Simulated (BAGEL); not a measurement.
**triplet SiH2Br−: levels of theory compared**

We compute a comparison of 6 runs (UHF/STO-3G, UHF/3-21G, ROHF/6-31G*, UHF/6-31G*, ROHF/def2-TZVPP, UHF/def2-TZVPP) of triplet SiH2Br−. 

The results are computed with BAGEL 1.2.2.

6 further runs of the same task are left out: 2 that didn't finish, 4 set aside as unsound or not needed.

## Step 1: Starting point

SiH2Br−: 4 atoms, total charge -1, spin state triplet. SMILES of the parent species: `[SiH2-]Br`. Geometry: relaxed at GFN2-xTB. That shape belongs to the parent species and isn't relaxed for this state.

Bond lengths: Si1–Br2 2.425 Å, Si1–H3 1.496 Å, Si1–H4 1.496 Å. Angles: Br2–Si1–H3 94.3°, Br2–Si1–H4 94.3°, H3–Si1–H4 98.4°.

## Step 2: The energy at UHF/STO-3G (density fitting with qzvpp-jkfit) (run 1)

job.json reads:

```json
{ "bagel" : [

{
  "title" : "molecule",
  "basis" : "sto-3g",
  "df_basis" : "qzvpp-jkfit",
  "angstrom" : true,
  "geometry" : [
    { "atom" : "Si", "xyz" : [   -0.191960,   -0.343010,   -0.619410 ] },
    { "atom" : "Br", "xyz" : [    1.687710,   -0.271360,    0.911070 ] },
    { "atom" : "H", "xyz" : [   -1.209900,   -0.529990,    0.461390 ] },
    { "atom" : "H", "xyz" : [   -0.285850,    1.144360,   -0.753060 ] }
  ]
},
{
  "title" : "uhf",
  "charge" : -1,
  "nopen" : 2
},
{
  "title" : "print",
  "file" : "orbitals.molden",
  "orbitals" : true
}

]}
```

Started as:

```
BAGEL_NUM_THREADS=1 BAGEL job.json > job.out
```

Log:

```text
* using 1 threads per process

  ===============================================================
  ===============================================================

  *** Geometry ***

  { "atom" : "Si", "xyz" : [     -0.362752,     -0.648195,     -1.170515 ] },
  { "atom" : "Br", "xyz" : [      3.189310,     -0.512796,      1.721673 ] },
  { "atom" : "H", "xyz" : [     -2.286380,     -1.001536,      0.871901 ] },
  { "atom" : "H", "xyz" : [     -0.540178,      2.162527,     -1.423077 ] },

  Number of auxiliary basis functions:      430

  Since a DF basis is specified, we compute 2- and 3-index integrals:
    o Being stored without compression. Storage requirement is 0.003 GB

  Number of basis functions:       29
  Number of electrons      :       51

    * METHOD: MOLECULE                             0.12

  *** Open-shell HF ***

  === Nuclear Repulsion ===
   129.6442434224

      * DIIS with orbital gradients will be used.

  === UHF iteration (sto-3g) ===
      0      -2831.11302545          0.00781730           0.03
      1      -2831.12870418          0.00316744           0.04
      2      -2831.13155044          0.00158091           0.03
      3      -2831.13272252          0.00040107           0.03
      4      -2831.13291841          0.00009253           0.03
      5      -2831.13294924          0.00003071           0.03
      6      -2831.13295478          0.00001390           0.03
      7      -2831.13295553          0.00000263           0.03
      8      -2831.13295555          0.00000032           0.03
      9      -2831.13295555          0.00000006           0.04
     10      -2831.13295555          0.00000001           0.04
     11      -2831.13295555          0.00000000           0.03
    * SCF iteration converged.

    * S^2 (UHF) is 2.0046

    * Permanent dipole moment:
           (   -0.310543,     0.467015,     0.407795) a.u.

    * METHOD: UHF                                  0.51

    * METHOD: PRINT                                0.00

  ===============================================================
```

Wall time 0.76 s (1 thread of Arm Neoverse V1, shared host).

## Step 3: A single-point energy at UHF/3-21G (density fitting with qzvpp-jkfit) (run 2)

input.json reads:

```json
{ "bagel" : [

{
  "title" : "molecule",
  "basis" : "3-21g",
  "df_basis" : "qzvpp-jkfit",
  "angstrom" : true,
  "geometry" : [
    { "atom" : "Si", "xyz" : [      -0.191960,      -0.343010,      -0.619410 ] },
    { "atom" : "Br", "xyz" : [       1.687710,      -0.271360,       0.911070 ] },
    { "atom" : "H", "xyz" : [      -1.209900,      -0.529990,       0.461390 ] },
    { "atom" : "H", "xyz" : [      -0.285850,       1.144360,      -0.753060 ] }
  ]
},

{ "title" : "uhf", "charge" : -1, "nopen" : 2 },

{ "title" : "print", "file" : "orbitals.molden", "orbitals" : true }

]}
```

Started as:

```
BAGEL_NUM_THREADS=1 BAGEL input.json > input.out
```

Log:

```text
* using 1 threads per process

  ===============================================================
  ===============================================================

  *** Geometry ***

  { "atom" : "Si", "xyz" : [     -0.362752,     -0.648195,     -1.170515 ] },
  { "atom" : "Br", "xyz" : [      3.189310,     -0.512796,      1.721673 ] },
  { "atom" : "H", "xyz" : [     -2.286380,     -1.001536,      0.871901 ] },
  { "atom" : "H", "xyz" : [     -0.540178,      2.162527,     -1.423077 ] },

  Number of auxiliary basis functions:      430

  Since a DF basis is specified, we compute 2- and 3-index integrals:
    o Being stored without compression. Storage requirement is 0.005 GB

  Number of basis functions:       39
  Number of electrons      :       51

    * METHOD: MOLECULE                             0.13

  *** Open-shell HF ***

  === Nuclear Repulsion ===
   129.6442434224

      * DIIS with orbital gradients will be used.

  === UHF iteration (3-21g) ===
      0      -2848.49518220          0.01450417           0.05
      1      -2848.52844924          0.00467954           0.05
      2      -2848.53196990          0.00179880           0.05
      3      -2848.53271889          0.00092520           0.05
      4      -2848.53306411          0.00022155           0.05
      5      -2848.53313913          0.00006346           0.05
      6      -2848.53315469          0.00002187           0.05
      7      -2848.53315708          0.00000923           0.05
      8      -2848.53315732          0.00000194           0.05
      9      -2848.53315732          0.00000066           0.05
     10      -2848.53315732          0.00000024           0.05
     11      -2848.53315732          0.00000006           0.05
     12      -2848.53315732          0.00000002           0.05
     13      -2848.53315732          0.00000001           0.05
     14      -2848.53315732          0.00000001           0.05
    * SCF iteration converged.

    * S^2 (UHF) is 2.0092

    * Permanent dipole moment:
           (   -0.781807,     0.249329,    -0.251283) a.u.

    * METHOD: UHF                                  0.83

    * METHOD: PRINT                                0.00

  ===============================================================
```

Run time: 1.1 s. Hardware: 1 thread of Arm Neoverse V1, shared host.

Runs 3 to 4 aren't shown in full; the table further down has their settings and results.

## Step 4: A single-point energy at ROHF/def2-TZVPP (density fitting with qzvpp-jkfit) (run 5)

calc.json reads:

```json
{ "bagel" : [

{
  "title" : "molecule",
  "basis" : "tzvpp",
  "df_basis" : "qzvpp-jkfit",
  "angstrom" : true,
  "geometry" : [
    { "atom" : "Si", "xyz" : [   -0.191960,   -0.343010,   -0.619410 ] },
    { "atom" : "Br", "xyz" : [    1.687710,   -0.271360,    0.911070 ] },
    { "atom" : "H", "xyz" : [   -1.209900,   -0.529990,    0.461390 ] },
    { "atom" : "H", "xyz" : [   -0.285850,    1.144360,   -0.753060 ] }
  ]
},
{ "title" : "rohf", "charge" : -1, "nopen" : 2 },
{ "title" : "print", "file" : "orbitals.molden", "orbitals" : true }

]}
```

Started as:

```
BAGEL_NUM_THREADS=1 BAGEL calc.json > calc.out
```

Log:

```text
* using 1 threads per process

  ===============================================================
  ===============================================================

  *** Geometry ***

  { "atom" : "Si", "xyz" : [     -0.362752,     -0.648195,     -1.170515 ] },
  { "atom" : "Br", "xyz" : [      3.189310,     -0.512796,      1.721673 ] },
  { "atom" : "H", "xyz" : [     -2.286380,     -1.001536,      0.871901 ] },
  { "atom" : "H", "xyz" : [     -0.540178,      2.162527,     -1.423077 ] },

  Number of auxiliary basis functions:      430

  Since a DF basis is specified, we compute 2- and 3-index integrals:
    o Being stored without compression. Storage requirement is 0.048 GB

  Number of basis functions:      118
  Number of electrons      :       51

    * METHOD: MOLECULE                             0.25

  *** Open-shell HF ***

  === Nuclear Repulsion ===
   129.6442434224

      * DIIS with orbital gradients will be used.

  === ROHF iteration (tzvpp) ===
      0      -2862.40386998          0.01229523           0.19
      1      -2862.45130033          0.00607124           0.20
      2      -2862.46129920          0.00285846           0.19
      3      -2862.46444169          0.00127681           0.19
      4      -2862.46601266          0.00043873           0.19
      5      -2862.46640485          0.00016827           0.19
      6      -2862.46651233          0.00007015           0.19
      7      -2862.46654689          0.00003401           0.19
      8      -2862.46655452          0.00001293           0.19
      9      -2862.46656044          0.00000482           0.19
     10      -2862.46656099          0.00000259           0.19
     11      -2862.46656146          0.00000113           0.19
     12      -2862.46656127          0.00000038           0.20
     13      -2862.46656127          0.00000018           0.19
     14      -2862.46656127          0.00000007           0.19
     15      -2862.46656127          0.00000004           0.19
     16      -2862.46656128          0.00000002           0.20
     17      -2862.46656128          0.00000001           0.19
    * SCF iteration converged.

    * S^2 (ROHF) is 2.0000

    * Permanent dipole moment:
           (   -0.957744,     0.144024,    -0.530556) a.u.

    * METHOD: ROHF                                 3.78

    * METHOD: PRINT                                0.03

  ===============================================================
```

Run time: 4.2 s. Hardware: 1 thread of Arm Neoverse V1, shared host; peak memory 0.15 GiB.

## Step 5: The energy at UHF/def2-TZVPP (density fitting with qzvpp-jkfit) (run 6)

job.json reads:

```json
{ "bagel": [

{
  "title": "molecule",
  "basis": "tzvpp",
  "df_basis": "qzvpp-jkfit",
  "angstrom": true,
  "geometry": [
    { "atom": "Si", "xyz": [      -0.191960,      -0.343010,      -0.619410 ] },
    { "atom": "Br", "xyz": [       1.687710,      -0.271360,       0.911070 ] },
    { "atom": "H", "xyz": [      -1.209900,      -0.529990,       0.461390 ] },
    { "atom": "H", "xyz": [      -0.285850,       1.144360,      -0.753060 ] }
  ]
},

{
  "title": "uhf",
  "charge": -1,
  "nopen": 2
},

{
  "title": "print",
  "file": "orbitals.molden",
  "orbitals": true
}

]}
```

Started as:

```
BAGEL_NUM_THREADS=1 BAGEL job.json > job.out
```

Log:

```text
* using 1 threads per process

  ===============================================================
  ===============================================================

  *** Geometry ***

  { "atom" : "Si", "xyz" : [     -0.362752,     -0.648195,     -1.170515 ] },
  { "atom" : "Br", "xyz" : [      3.189310,     -0.512796,      1.721673 ] },
  { "atom" : "H", "xyz" : [     -2.286380,     -1.001536,      0.871901 ] },
  { "atom" : "H", "xyz" : [     -0.540178,      2.162527,     -1.423077 ] },

  Number of auxiliary basis functions:      430

  Since a DF basis is specified, we compute 2- and 3-index integrals:
    o Being stored without compression. Storage requirement is 0.048 GB

  Number of basis functions:      118
  Number of electrons      :       51

    * METHOD: MOLECULE                             0.25

  *** Open-shell HF ***

  === Nuclear Repulsion ===
   129.6442434224

      * DIIS with orbital gradients will be used.

  === UHF iteration (tzvpp) ===
      0      -2862.40386998          0.01229523           0.19
      1      -2862.45506001          0.00597438           0.19
      2      -2862.46500762          0.00276263           0.19
      3      -2862.46766083          0.00116910           0.19
      4      -2862.46914885          0.00040830           0.19
      5      -2862.46938199          0.00016585           0.19
      6      -2862.46946686          0.00005820           0.19
      7      -2862.46947902          0.00002666           0.19
      8      -2862.46948211          0.00001161           0.19
      9      -2862.46948269          0.00000505           0.19
     10      -2862.46948277          0.00000243           0.19
     11      -2862.46948278          0.00000087           0.19
     12      -2862.46948278          0.00000036           0.19
     13      -2862.46948278          0.00000018           0.19
     14      -2862.46948278          0.00000008           0.19
     15      -2862.46948278          0.00000004           0.19
     16      -2862.46948278          0.00000002           0.19
     17      -2862.46948278          0.00000001           0.19
     18      -2862.46948278          0.00000001           0.19
    * SCF iteration converged.

    * S^2 (UHF) is 2.0099

    * Permanent dipole moment:
           (   -0.964362,     0.143610,    -0.536165) a.u.

    * METHOD: UHF                                  3.89

    * METHOD: PRINT                                0.03

  ===============================================================
```

Wall time 4.5 s (1 thread of Arm Neoverse V1, shared host); peak memory 0.15 GiB.

## Step 6: The series

| run | level | energy (Eh) | ⟨S²⟩ | wall time |
| --- | --- | --- | --- | --- |
| 1 | UHF/STO-3G (density fitting with qzvpp-jkfit) | -2831.132956 | 2.005 | 0.76 s |
| 2 | UHF/3-21G (density fitting with qzvpp-jkfit) | -2848.533157 | 2.009 | 1.1 s |
| 3 | ROHF/6-31G* (density fitting with qzvpp-jkfit, spherical functions) | -2862.121773 | 2.000 | 1.6 s |
| 4 | UHF/6-31G* (density fitting with qzvpp-jkfit, spherical functions) | -2862.124072 | 2.008 | 1.8 s |
| 5 | ROHF/def2-TZVPP (density fitting with qzvpp-jkfit) | -2862.466561 | 2.000 | 4.2 s |
| 6 | UHF/def2-TZVPP (density fitting with qzvpp-jkfit) | -2862.469483 | 2.010 | 4.5 s |

## Step 7: Summary of results

```
           quantity           value
run 6: total energy  -2862.46948 Eh
        run 6: ⟨S²⟩           2.010
```

In run 1 the basis is minimal, so the values are rough. All runs together took 14 s, the longest 4.5 s.
